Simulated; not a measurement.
B2FH3O, SMILES BOBF, energies of removing a hydrogen

With the program, Python API.

Typed at the interpreter:
```pycon
>>> import dft as az
>>> BASIS_SET = "pcseg-2"
>>> XC = "r2scan0"
>>> def energy(molecule, charge=0, unpaired=0):
...     calc = molecule.calculation().basis(gaussian=BASIS_SET).functional(XC)
...     if charge:
...         calc = calc.charge(charge)
...     if unpaired:
...         calc = calc.spin("collinear", total=unpaired)
...     report = calc.run(threads=1, backend="cpu").report
...     if report["published_state_doubts"]:
...         print("  doubts:", report["published_state_doubts"])
...     return report["free_energy_ev"]
...
>>> GEOMETRY = """
... B    -0.60000    0.93920   -0.08030
... O     0.41560    0.42230    0.73570
... B     0.68520   -0.88140    0.14030
... F     0.13200   -2.05630    0.65230
... H    -0.38140    1.66560   -1.03360
... H    -1.78040    0.82700    0.20150
... H     1.59030   -0.98440   -0.66170
... """
>>> def without(molecule, index):
...     rest = az.Crystal.molecule()
...     for i, site in enumerate(molecule.cartesian_sites):
...         if i != index:
...             rest = rest.atom(site.symbol, site.position_ang)
...     return rest
...
>>> geometry = az.Crystal.molecule()
>>> for line in GEOMETRY.strip().splitlines():
...     symbol, *xyz = line.split()
...     geometry = geometry.atom(symbol, [float(v) for v in xyz])
...
>>> whole = energy(geometry, 0)

>>> hydrogen = energy(az.Crystal.molecule().atom("H", (0, 0, 0)), 0, 1)
>>> print(f"E(molecule) = {whole:.5f} eV, E(H) = {hydrogen:.5f} eV")
E(molecule) = -6166.09828 eV, E(H) = -13.60583 eV
>>> for index in [5, 6]:
...     radical = energy(without(geometry, index), 0, 1)
...     print(f"H{index}: homolysis {(radical + hydrogen - whole):.3f} eV")
...     anion = energy(without(geometry, index), -1)
...     print(f"H{index}: loss of a proton {(anion - whole):.3f} eV")
...
H5: homolysis 4.416 eV
H5: loss of a proton 18.206 eV
H6: homolysis 4.581 eV
H6: loss of a proton 17.532 eV
```

Notes:
- Total energies depend on the basis set; only differences at equal settings carry meaning.
- The geometry is a force-field or estimated start, not a minimum of this method, and the basis set is short of its limit. All parts are taken at fixed geometry, without zero-point energy.
- Anions want diffuse functions, which this basis lacks.
- Run time: 38 s on 1 thread of AMD EPYC 7R43 64-Core Processor (Zen 3) (shared host), peak memory 0.37 GiB.

(Lines on the test bed's own set-up are left out of the output.)
